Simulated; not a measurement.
# Lu2Sc3N: one candidate of a structure search, part 2 of 3

The task: take a trial cell of Lu2Sc3N to zero force and stress.

DFT PBE, scalar-relativistic, plane waves, PAW. The steps go on from the part before.

### Step 3. A loose first relaxation

File input.yaml:

```yaml
crystal:
  lattice:
    - [5.04941669, 0.0, 0.0]
    - [-2.52470835, 4.37292313, 0.0]
    - [0.0, 0.0, 5.3193294]
  atoms:
    - { symbol: Lu, position: [0.33333333, 0.66666667, 0.5] }
    - { symbol: Lu, position: [0.66666667, 0.33333333, 0.5] }
    - { symbol: Sc, position: [0.33333333, 0.66666667, 0.0] }
    - { symbol: Sc, position: [0.66666667, 0.33333333, 0.0] }
    - { symbol: Sc, position: [0.0, 0.0, 0.0] }
    - { symbol: "N", position: [0.0, 0.0, 0.5] }
basis:
  ecutwfc: 420
kpoints:
  mp_grid: { grid: [6, 6, 4] }
hamiltonian:
  xc: pbe
scf:
  occupations: { method: gaussian, width: 0.1 }
  lower_state_search: "off"
output:
  forces: true
  stress: true
  eigenvalues: true
relax:
  adjacent_minimum: "off"
  f_tol: 0.04
  max_steps: 70
  cell: { stress_tol: 0.4 }
```

Started as:

```
> dft run input.yaml --threads 1 --pin off --max-ram 2560MiB --backend cpu --events-out ev --progress --plain --runs-dir out
```

The program printed:

```text
Warning: RAYON_NUM_THREADS=1 ignored (pool sized by the plan → 1); use --threads N
Engine: dft, aarch64-unknown-linux-gnu
Pseudopotentials: kind: paw
Pseudopotential: Lu, paw, valence charge 25, recommended cutoff 420 eV (normal), Lu.paw
Pseudopotential: Sc, paw, valence charge 11, recommended cutoff 420 eV (normal), Sc.paw
Pseudopotential: N, paw, valence charge 5, recommended cutoff 420 eV (normal), N.paw
Functional definition: PBE
  parameter kappa = 0.804
  parameter beta = 0.06672455060314922
  exchange = pbe_x(kappa = kappa, mu = beta*pi^2/3)
  correlation = pbe_c(beta = beta)
Crystal: 6 atoms, lattice volume = 117.455 Å³
Basis set: ecut = 420 eV, 2291 PW (Γ), exchange–correlation on 72×72×72 points (8 copies of the dense FFT grid, shifted against one another)
Bands: 53, of which v1, the nominal top of the filled ones, is band 44 counted from 1 (43 counted from 0)
Symmetry: 24 space group operations
Space group: P6/mmm (ITA 191), of the structure as read, at distance tolerance 4.9e-5 Å
k-points: 21 of 144
Non-local potential: Lu, projectors of the file, l = 0: 3, l = 1: 2, l = 2: 2, l = 3: 3
Non-local potential: Sc, projectors of the file, l = 0: 3, l = 1: 2, l = 2: 3, l = 3: 1
Non-local potential: N, projectors of the file, l = 0: 2, l = 1: 2, l = 2: 1
PAW form: soft (Blöchl's): semilocal exchange-correlation on the pseudo side does not see the compensation charge
PAW one-centre angular grid: Lu, 590 points (default); XC on 64 Gauss nodes
PAW one-centre angular grid: Sc, 590 points (default); XC on 64 Gauss nodes
PAW one-centre angular grid: N, 110 points (default); XC on 64 Gauss nodes
Initial density: superposition of atomic densities (neutral atoms: chi_scale 0, normalization atom), corrected by the library's trained network
Initial wavefunctions: pseudopotential atomic-orbital guess
Functional: x = pbe(κ = 0.804, μ = 0.2195149727645171), c = pbe(β = 0.06672455060314922)
SCF iter   1: F=—  HF=-36251.375765 eV  |F-HF|=—  |Δ(HF+E_count)|=         —  Δρ=9.06e-3  dr2=1.39e-1  ethr=1.77e-3  ⟨swp⟩=7.0  Hψ=4691  notcnv=0
preconditioner: auto → Kerker (q_TF=auto, 2.600 Å⁻¹)  [metal: Δε(μ)=0.038 eV  Ē_g=14.406 eV  σ=0.100 eV  W_gap=0.20  n_scr=28 (ndim 8)  ℏωp=30.3 eV  f_vac=0.000  D(μ)=6.23/eV (n_scr^D=58)]
SCF iter   2: F=—  HF=-36251.355700 eV  |F-HF|=—  |Δ(HF+E_count)|=   2.01e-2  Δρ=4.76e-3  dr2=3.25e-2  ethr=1.58e-4  ⟨swp⟩=2.2  Hψ=2253  notcnv=0  defer=10
SCF iter   3: F=—  HF=-36251.358286 eV  |F-HF|=—  |Δ(HF+E_count)|=   2.59e-3  Δρ=2.12e-3  dr2=3.92e-3  ethr=3.70e-5  ⟨swp⟩=2.7  Hψ=2296  notcnv=0  defer=10
SCF iter   4: F=—  HF=-36251.354443 eV  |F-HF|=—  |Δ(HF+E_count)|=   3.84e-3  Δρ=1.14e-3  dr2=1.28e-3  ethr=4.45e-6  ⟨swp⟩=3.0  Hψ=2753  notcnv=0  defer=12
SCF iter   5: F=—  HF=-36251.354514 eV  |F-HF|=—  |Δ(HF+E_count)|=   7.14e-5  Δρ=4.42e-4  dr2=3.48e-4  ethr=1.45e-6  ⟨swp⟩=2.1  Hψ=2110  notcnv=0  defer=13
SCF iter   6: F=—  HF=-36251.354479 eV  |F-HF|=—  |Δ(HF+E_count)|=   3.53e-5  Δρ=1.14e-4  dr2=1.91e-5  ethr=3.95e-7  ⟨swp⟩=2.1  Hψ=1459  notcnv=0  defer=13
SCF iter   7: F=—  HF=-36251.354454 eV  |F-HF|=—  |Δ(HF+E_count)|=   2.48e-5  Δρ=3.14e-5  dr2=1.56e-6  ethr=2.17e-8  ⟨swp⟩=2.0  Hψ=1980  notcnv=0  defer=13
SCF iter   8: F=—  HF=-36251.354454 eV  |F-HF|=—  |Δ(HF+E_count)|=   4.97e-8  Δρ=1.84e-5  dr2=5.29e-7  ethr=1.77e-9  ⟨swp⟩=2.4  Hψ=2045  notcnv=0  defer=13
SCF iter   9: F=-36251.354454 eV  HF=-36251.354454 eV  |F-HF|=1.03e-8  |Δ(HF+E_count)|=   6.86e-8  Δρ=4.01e-6  dr2=1.47e-8  ethr=1.14e-10  ⟨swp⟩=13.0  Hψ=7422  notcnv=0
SCF 1 converged in 9 iterations: F = -36251.354454 eV  dr2 = 1.47e-8
relax step   1: F+E_penalty+E_count = -36251.35445381 eV  Δ(F+E_penalty+E_count) = +0.000e0 eV  max|allowed force component| = 1.812e-17 eV/Å  Δτ_max = 0.0000 Å  P = +7.142 GPa  Ω = 117.455 Å³  (9 SCF iters, dr2 threshold 1.00e-7 eV, accepted)
Crystal: 6 atoms, lattice volume = 131.878 Å³
Basis set: ecut = 420 eV, 2557 PW (Γ), exchange–correlation on 72×72×72 points (8 copies of the dense FFT grid, shifted against one another)
Initial density: handed on by an earlier stage of this run
Initial wavefunctions: those handed on with the density
iter 1 solved again at ethr=2.35e-3 eV; its pass at ethr=3.10e-3 eV (dr2=2.07e0 eV) is discarded
SCF iter   1: F=—  HF=-36251.892757 eV  |F-HF|=—  |Δ(HF+E_count)|=         —  Δρ=2.34e-2  dr2=2.04e0  ethr=2.35e-3  ⟨swp⟩=1.9  Hψ=8489  notcnv=0
preconditioner: auto → Kerker (q_TF=auto, 2.550 Å⁻¹)  [metal: Δε(μ)=0.000 eV  Ē_g=14.510 eV  σ=0.100 eV  W_gap=0.00  n_scr=28 (ndim 8)  ℏωp=28.6 eV  f_vac=0.000  D(μ)=9.14/eV (n_scr^D=84)]
SCF iter   2: F=—  HF=-36251.723645 eV  |F-HF|=—  |Δ(HF+E_count)|=   1.69e-1  Δρ=1.32e-2  dr2=7.65e-1  ethr=2.32e-3  ⟨swp⟩=3.5  Hψ=1381  notcnv=0
SCF iter   3: F=—  HF=-36251.718716 eV  |F-HF|=—  |Δ(HF+E_count)|=   4.93e-3  Δρ=8.00e-3  dr2=1.10e-1  ethr=8.69e-4  ⟨swp⟩=4.1  Hψ=2160  notcnv=0  defer=35
SCF iter   4: F=—  HF=-36251.680483 eV  |F-HF|=—  |Δ(HF+E_count)|=   3.82e-2  Δρ=5.43e-3  dr2=4.42e-2  ethr=1.25e-4  ⟨swp⟩=3.5  Hψ=2385  notcnv=0  defer=35
SCF iter   5: F=—  HF=-36251.685143 eV  |F-HF|=—  |Δ(HF+E_count)|=   4.66e-3  Δρ=5.47e-3  dr2=9.17e-2  ethr=5.02e-5  ⟨swp⟩=3.8  Hψ=2803  notcnv=0  defer=28
SCF iter   6: F=—  HF=-36251.676546 eV  |F-HF|=—  |Δ(HF+E_count)|=   8.60e-3  Δρ=3.41e-3  dr2=3.35e-2  ethr=5.02e-5  ⟨swp⟩=2.3  Hψ=1775  notcnv=0  defer=28
SCF iter   7: F=—  HF=-36251.673184 eV  |F-HF|=—  |Δ(HF+E_count)|=   3.36e-3  Δρ=1.24e-3  dr2=4.12e-3  ethr=3.81e-5  ⟨swp⟩=2.7  Hψ=1745  notcnv=0  defer=28
SCF iter   8: F=—  HF=-36251.672903 eV  |F-HF|=—  |Δ(HF+E_count)|=   2.81e-4  Δρ=2.40e-4  dr2=2.01e-4  ethr=4.69e-6  ⟨swp⟩=2.1  Hψ=1797  notcnv=0  defer=28
SCF iter   9: F=—  HF=-36251.673064 eV  |F-HF|=—  |Δ(HF+E_count)|=   1.62e-4  Δρ=1.10e-4  dr2=3.41e-5  ethr=2.28e-7  ⟨swp⟩=2.3  Hψ=2020  notcnv=0  defer=30
SCF iter  10: F=—  HF=-36251.673061 eV  |F-HF|=—  |Δ(HF+E_count)|=   3.61e-6  Δρ=2.16e-5  dr2=1.73e-6  ethr=3.88e-8  ⟨swp⟩=2.8  Hψ=1987  notcnv=0  defer=30
SCF iter  11: F=-36251.673061 eV  HF=-36251.673061 eV  |F-HF|=1.61e-8  |Δ(HF+E_count)|=   2.50e-7  Δρ=5.22e-6  dr2=2.91e-8  ethr=6.82e-10  ⟨swp⟩=15.9  Hψ=7656  notcnv=0
SCF 2 converged in 11 iterations: F = -36251.673061 eV  dr2 = 2.91e-8
relax step   2: F+E_penalty+E_count = -36251.67306062 eV  Δ(F+E_penalty+E_count) = -3.186e-1 eV  max|allowed force component| = 3.180e-17 eV/Å  Δτ_max = 0.0000 Å  P = +0.108 GPa  Ω = 131.878 Å³  energy of the carried Pulay correction = -1.003e-2 eV  (11 SCF iters, dr2 threshold 6.00e-7 eV, accepted)
Crystal: 6 atoms, lattice volume = 132.083 Å³
Basis set: ecut = 420 eV, 2569 PW (Γ), exchange–correlation on 72×72×72 points (8 copies of the dense FFT grid, shifted against one another)
iter 1 solved again at ethr=2.33e-5 eV; its pass at ethr=3.10e-3 eV (dr2=2.05e-2 eV) is discarded
SCF iter   1: F=—  HF=-36251.695959 eV  |F-HF|=—  |Δ(HF+E_count)|=         —  Δρ=2.77e-3  dr2=1.78e-2  ethr=2.33e-5  ⟨swp⟩=3.0  Hψ=7634  notcnv=0
preconditioner: auto → Kerker (q_TF=auto, 2.550 Å⁻¹)  [metal: Δε(μ)=0.015 eV  Ē_g=14.363 eV  σ=0.100 eV  W_gap=0.09  n_scr=28 (ndim 8)  ℏωp=28.5 eV  f_vac=0.000  D(μ)=8.41/eV (n_scr^D=84)]
SCF iter   2: F=—  HF=-36251.693680 eV  |F-HF|=—  |Δ(HF+E_count)|=   2.28e-3  Δρ=1.48e-3  dr2=5.36e-3  ethr=2.02e-5  ⟨swp⟩=1.7  Hψ=1203  notcnv=0
SCF iter   3: F=—  HF=-36251.693100 eV  |F-HF|=—  |Δ(HF+E_count)|=   5.80e-4  Δρ=4.40e-4  dr2=3.75e-4  ethr=6.10e-6  ⟨swp⟩=2.1  Hψ=1759  notcnv=0
SCF iter   4: F=—  HF=-36251.693353 eV  |F-HF|=—  |Δ(HF+E_count)|=   2.53e-4  Δρ=2.46e-4  dr2=6.31e-5  ethr=4.27e-7  ⟨swp⟩=3.0  Hψ=2715  notcnv=0
SCF iter   5: F=—  HF=-36251.693301 eV  |F-HF|=—  |Δ(HF+E_count)|=   5.17e-5  Δρ=1.24e-4  dr2=3.89e-5  ethr=7.17e-8  ⟨swp⟩=3.0  Hψ=2791  notcnv=0
SCF iter   6: F=—  HF=-36251.693295 eV  |F-HF|=—  |Δ(HF+E_count)|=   6.19e-6  Δρ=4.51e-5  dr2=4.43e-6  ethr=4.42e-8  ⟨swp⟩=2.1  Hψ=1878  notcnv=0
SCF iter   7: F=-36251.693295 eV  HF=-36251.693295 eV  |F-HF|=1.20e-7  |Δ(HF+E_count)|=   8.47e-8  Δρ=1.23e-5  dr2=1.65e-7  ethr=6.82e-10  ⟨swp⟩=10.1  Hψ=8486  notcnv=0
SCF 3 converged in 7 iterations: F = -36251.693295 eV  dr2 = 1.65e-7
relax step   3: F+E_penalty+E_count = -36251.69329484 eV  Δ(F+E_penalty+E_count) = -2.023e-2 eV  max|allowed force component| = 2.409e-17 eV/Å  Δτ_max = 0.0000 Å  P = -0.035 GPa  Ω = 132.083 Å³  energy of the carried Pulay correction = -1.021e-2 eV  (7 SCF iters, dr2 threshold 6.00e-7 eV, accepted)
Crystal: 6 atoms, lattice volume = 131.741 Å³
Basis set: ecut = 420 eV, 2581 PW (Γ), exchange–correlation on 72×72×72 points (8 copies of the dense FFT grid, shifted against one another)
iter 1 solved again at ethr=4.77e-5 eV; its pass at ethr=3.10e-3 eV (dr2=4.19e-2 eV) is discarded
SCF iter   1: F=—  HF=-36251.710107 eV  |F-HF|=—  |Δ(HF+E_count)|=         —  Δρ=3.89e-3  dr2=3.59e-2  ethr=4.77e-5  ⟨swp⟩=3.6  Hψ=7897  notcnv=0
preconditioner: auto → Kerker (q_TF=auto, 2.551 Å⁻¹)  [metal: Δε(μ)=0.019 eV  Ē_g=14.365 eV  σ=0.100 eV  W_gap=0.11  n_scr=28 (ndim 8)  ℏωp=28.6 eV  f_vac=0.000  D(μ)=8.31/eV (n_scr^D=84)]
SCF iter   2: F=—  HF=-36251.705672 eV  |F-HF|=—  |Δ(HF+E_count)|=   4.43e-3  Δρ=1.96e-3  dr2=9.17e-3  ethr=4.08e-5  ⟨swp⟩=1.8  Hψ=1167  notcnv=0
SCF iter   3: F=—  HF=-36251.704699 eV  |F-HF|=—  |Δ(HF+E_count)|=   9.73e-4  Δρ=5.40e-4  dr2=5.36e-4  ethr=1.04e-5  ⟨swp⟩=2.0  Hψ=1809  notcnv=0
SCF iter   4: F=—  HF=-36251.705103 eV  |F-HF|=—  |Δ(HF+E_count)|=   4.04e-4  Δρ=3.69e-4  dr2=1.38e-4  ethr=6.09e-7  ⟨swp⟩=3.0  Hψ=2736  notcnv=0
SCF iter   5: F=—  HF=-36251.704937 eV  |F-HF|=—  |Δ(HF+E_count)|=   1.66e-4  Δρ=2.02e-4  dr2=7.85e-5  ethr=1.56e-7  ⟨swp⟩=3.8  Hψ=3005  notcnv=0
SCF iter   6: F=—  HF=-36251.704923 eV  |F-HF|=—  |Δ(HF+E_count)|=   1.38e-5  Δρ=6.29e-5  dr2=5.82e-6  ethr=8.92e-8  ⟨swp⟩=2.1  Hψ=1719  notcnv=0
SCF iter   7: F=-36251.704923 eV  HF=-36251.704923 eV  |F-HF|=3.15e-7  |Δ(HF+E_count)|=   1.06e-7  Δρ=2.14e-5  dr2=3.35e-7  ethr=6.82e-10  ⟨swp⟩=11.1  Hψ=9201  notcnv=0
SCF 4 converged in 7 iterations: F = -36251.704923 eV  dr2 = 3.35e-7
relax step   4: F+E_penalty+E_count = -36251.70492295 eV  Δ(F+E_penalty+E_count) = -1.163e-2 eV  max|allowed force component| = 1.773e-17 eV/Å  Δτ_max = 0.0000 Å  P = +0.011 GPa  Ω = 131.741 Å³  energy of the carried Pulay correction = -1.006e-2 eV  (7 SCF iters, dr2 threshold 6.00e-7 eV, accepted)
Basis set: ecut = 420 eV, 2581 PW (Γ), exchange–correlation on 72×72×80 points (8 copies of the dense FFT grid, shifted against one another)
Initial wavefunctions: pseudopotential atomic-orbital guess (no wavefunctions were taken with the density)
iter 1 solved again at ethr=5.07e-7 eV; its pass at ethr=3.10e-3 eV (dr2=4.46e-4 eV) is discarded
SCF iter   1: F=—  HF=-36251.720929 eV  |F-HF|=—  |Δ(HF+E_count)|=         —  Δρ=4.63e-4  dr2=1.20e-4  ethr=5.07e-7  ⟨swp⟩=4.4  Hψ=8812  notcnv=0
preconditioner: auto → Kerker (q_TF=auto, 2.551 Å⁻¹)  [metal: Δε(μ)=0.017 eV  Ē_g=14.371 eV  σ=0.100 eV  W_gap=0.10  n_scr=28 (ndim 8)  ℏωp=28.6 eV  f_vac=0.000  D(μ)=7.82/eV (n_scr^D=70)]
SCF iter   2: F=—  HF=-36251.721024 eV  |F-HF|=—  |Δ(HF+E_count)|=   9.42e-5  Δρ=2.24e-4  dr2=1.77e-5  ethr=1.36e-7  ⟨swp⟩=2.0  Hψ=1718  notcnv=0
SCF iter   3: F=—  HF=-36251.720978 eV  |F-HF|=—  |Δ(HF+E_count)|=   4.59e-5  Δρ=1.05e-4  dr2=2.29e-6  ethr=2.01e-8  ⟨swp⟩=2.6  Hψ=2112  notcnv=0
SCF iter   4: F=—  HF=-36251.720989 eV  |F-HF|=—  |Δ(HF+E_count)|=   1.14e-5  Δρ=4.08e-5  dr2=7.69e-7  ethr=2.61e-9  ⟨swp⟩=3.0  Hψ=2410  notcnv=0
SCF iter   5: F=—  HF=-36251.720991 eV  |F-HF|=—  |Δ(HF+E_count)|=   1.41e-6  Δρ=7.36e-6  dr2=2.85e-8  ethr=8.74e-10  ⟨swp⟩=2.4  Hψ=2182  notcnv=0
SCF iter   6: F=—  HF=-36251.720991 eV  |F-HF|=—  |Δ(HF+E_count)|=   1.68e-8  Δρ=2.67e-6  dr2=6.95e-9  ethr=4.36e-12  ⟨swp⟩=10.0  Hψ=7069  notcnv=0
SCF iter   7: F=-36251.720991 eV  HF=-36251.720991 eV  |F-HF|=7.93e-10  |Δ(HF+E_count)|=  9.53e-10  Δρ=6.26e-7  dr2=5.94e-10  ethr=4.36e-12  ⟨swp⟩=5.7  Hψ=4963  notcnv=0
SCF 5 converged in 7 iterations: F = -36251.720991 eV  dr2 = 5.94e-10
relax step   5: F+E_penalty+E_count = -36251.72099066 eV  Δ(F+E_penalty+E_count) = -1.607e-2 eV  max|allowed force component| = 2.236e-17 eV/Å  Δτ_max = 0.0000 Å  P = +0.131 GPa  Ω = 131.741 Å³  stress off target by 2.30e-1 GPa  SCF on the basis re-selected at this cell (its energy is not comparable with the rows above)  (7 SCF iters)
basis re-selected at this cell: Δ(F+E_penalty+E_count) = -1.607e-2 eV, ΔP = +0.121 GPa vs the last step (what re-selecting the basis moved, of the pressure what is left beyond the Pulay correction that the steps carried, after the strain that the cell walked since its last selection, with what the two solves' SCF thresholds leave and, on support functions, any second-order correction that the steps lacked; it is no measure of the basis error at this ecutwfc). The dense FFT grid was sized anew with the basis: this SCF ran on 36×36×40 points, the steps before it on 36×36×36, so part of this shift can come from that change (see relax.cell in the input reference). This SCF's stress stands 2.30e-1 GPa from its target on what of the cell is left free (relax.cell.stress_tol is 4.00e-1 GPa) and its largest allowed force component is 2.24e-17 eV/Å (relax.f_tol is 4.00e-2 eV/Å): within both
SCF converged after 7 iterations
Free energy (F): -36251.720991 eV
Harris-Foulkes:  -36251.720991 eV  (|F-HF|=7.93e-10)
Internal energy: -36251.681813 eV  (E = F + TS)
E sigma→0 (E₀):  -36251.701402 eV
Entropy (-TS):   -0.039178 eV (-6.530 meV/atom)
Fermi energy:    11.681373 eV
--- Per-component energies (eV) ---
  E_band       = -520.767690
  E_kinetic    = 1745.442249
  E_local      = -17474.046620  (includes V_loc(G=0)·N_el)
  E_nonlocal   = 1455.294283
  E_hartree    = 7198.007025
  E_xc         = -807.603253
  E_vxc        = -978.048793  (∫ρ·V_xc dr)
  E_paw        = -17743.480299  (= ΣΔE_a)
  E_vpaw       = 334.574140  (= ΣTr[D̂ρ^β])
  E_aug_tail   = 0.000187  (compensation charges beyond the density's cutoff)
  E_ewald      = -10625.295385
  E_smearing   = -0.039178  (= −TS)
  E_closure    = 0.000000  (closes the sum)
  Σ components = -36251.720991   (vs F -36251.720991, Δ=0.00e0)
--- Forces (eV/Å), atoms counted from 1 ---
  atom   1  Lu    -0.00000000     0.00000000     0.00000000
  atom   2  Lu     0.00000000    -0.00000000    -0.00000000
  atom   3  Sc    -0.00000000     0.00000000    -0.00000000
  atom   4  Sc     0.00000000    -0.00000000     0.00000000
  atom   5  Sc     0.00000000    -0.00000000     0.00000000
  atom   6  N     -0.00000000     0.00000000     0.00000000
  max |Σ_I F_I| component: 4.63e-18 eV/Å
--- Stress (GPa, compression-positive) ---
        0.082129       0.000000       0.000000
        0.000000       0.082129       0.000000
        0.000000       0.000000       0.229951
  P = ⅓ Tr σ = 0.1314 GPa (1.314 kbar)
--- Band table (eV; the first three rows and the last of 21) ---
  k-point 0: bands = ["-44.8453", "-44.7467", "-37.7567", "-37.3097", "-37.2275", "-16.5333", "-16.5333", "-16.3558", "-16.2199", "-16.1758", "-16.1674", "-16.1674", "-15.8590", "-15.8590", "-15.7450", "-15.7450", "-15.2170", "-15.2170", "-15.2090", "-15.0826", "-0.7201", "6.2678", "6.3139", "6.3839", "6.3964", "6.3964", "6.4087", "6.4087", "6.4360", "6.4360", "6.4458", "6.4458", "6.4513", "6.4593", "6.4606", "7.1447", "9.2795", "9.2795", "9.7561", "10.5701", "10.9542", "10.9542", "11.6299", "11.8096", "11.8096", "11.8654", "12.1951", "12.1951", "12.5337", "12.5337", "13.4791", "13.4791", "13.6071"]
  k-point 1: bands = ["-44.8453", "-44.7466", "-37.7568", "-37.3100", "-37.2279", "-16.5331", "-16.5331", "-16.3002", "-16.1616", "-16.1606", "-16.1606", "-16.0762", "-15.8663", "-15.8663", "-15.7432", "-15.7432", "-15.3395", "-15.2193", "-15.2193", "-15.1960", "-0.6991", "6.2757", "6.3139", "6.3780", "6.3934", "6.3934", "6.4088", "6.4088", "6.4359", "6.4359", "6.4440", "6.4442", "6.4442", "6.4593", "6.4606", "7.3622", "9.2542", "9.2542", "9.3660", "10.5262", "11.0845", "11.0845", "11.8847", "11.8847", "12.0839", "12.0992", "12.0992", "12.3152", "12.8537", "12.8537", "13.4427", "13.5197", "13.5197"]
  k-point 2: bands = ["-44.8452", "-44.7466", "-37.7568", "-37.3104", "-37.2282", "-16.5328", "-16.5328", "-16.2786", "-16.1534", "-16.1534", "-16.0169", "-15.9412", "-15.8740", "-15.8740", "-15.7414", "-15.7414", "-15.5226", "-15.3447", "-15.2217", "-15.2217", "-0.6778", "6.2817", "6.3139", "6.3723", "6.3907", "6.3907", "6.4088", "6.4088", "6.4359", "6.4359", "6.4372", "6.4426", "6.4426", "6.4594", "6.4606", "7.6118", "9.1005", "9.2298", "9.2298", "10.2886", "11.2117", "11.2117", "12.0133", "12.0133", "12.0541", "12.0541", "12.8142", "12.8235", "13.1734", "13.1734", "13.5712", "13.5712", "14.0837"]
  k-point 20: bands = ["-44.7961", "-44.7961", "-37.7478", "-37.2744", "-37.2744", "-16.5356", "-16.5356", "-16.2652", "-16.1976", "-15.9873", "-15.9873", "-15.9560", "-15.9064", "-15.9064", "-15.7734", "-15.5540", "-15.5540", "-15.4335", "-15.4335", "-15.1332", "-0.5549", "6.3606", "6.3606", "6.3730", "6.3730", "6.3808", "6.3831", "6.3891", "6.3891", "6.4305", "6.4305", "6.4439", "6.4439", "6.4548", "6.4686", "8.6741", "8.6741", "8.7394", "9.9562", "9.9562", "11.1135", "11.5134", "11.5852", "11.5852", "11.8855", "11.8855", "11.9462", "12.2821", "12.7319", "12.7319", "13.6417", "13.6417", "14.2399"]
--- Relaxed structure (4 steps of the walk, 4 accepted, 1 SCFs on fresh bases) ---
  F+E_penalty+E_count = -36251.72099066 eV   max|allowed force component| = 2.236e-17 eV/Å   (the final SCF, on the basis selected at the relaxed cell)
  cell:  # Å, volume = 131.7408 Å³
    - [5.153227344257896, 2.946099789570585e-9, 0.0]
    - [-2.576613674680345, 4.462825790130904, 0.0]
    - [0.0, 0.0, 5.728371182759008]
  atoms:
    - { symbol: Lu, position: [0.33333333333333326, 0.6666666666666666, 0.5] }
    - { symbol: Lu, position: [0.6666666666666665, 0.3333333333333333, 0.5] }
    - { symbol: Sc, position: [0.33333333333333326, 0.6666666666666666, 0.0] }
    - { symbol: Sc, position: [0.6666666666666665, 0.3333333333333333, 0.0] }
    - { symbol: Sc, position: [-2.3903220142122597e-34, -9.66480803972334e-35, 0.0] }
    - { symbol: N, position: [4.539731030639949e-35, 1.1622237532101514e-34, 0.5] }
```

Wall time 55 s (1 thread of Arm Neoverse V2, shared host); peak memory 0.46 GiB.

Relaxation path:

```
step  energy from step 1 (eV/cell)  largest force component (eV/Å)  pressure (GPa)  volume (Å³)
   1                        0.0000                          0.0000            7.14       117.45
   2                       -0.3186                          0.0000            0.11       131.88
   3                       -0.3388                          0.0000           -0.03       132.08
   4                       -0.3505                          0.0000            0.01       131.74
   5                       -0.3665                          0.0000            0.13       131.74
```

Step 1 is the start. Step 5 repeats the geometry before it on a plane-wave basis chosen anew for that cell, so its energy need not be comparable with the rows above.

|  | before | after | change |
| --- | --- | --- | --- |
| a (Å) | 5.049 | 5.153 | +2.1 % |
| b (Å) | 5.049 | 5.153 | +2.1 % |
| c (Å) | 5.319 | 5.728 | +7.7 % |
| volume (Å³/atom) | 19.58 | 21.96 | +12.2 % |
| shortest distance (Å) | 2.660 | 2.864 | +7.7 % |
| space group (0.01 Å) | P6/mmm | P6/mmm | same |

Forces and stress were held to the start's 24 operations: a distortion of lower symmetry was not tested.

(Part 2 of 3 ends here.)
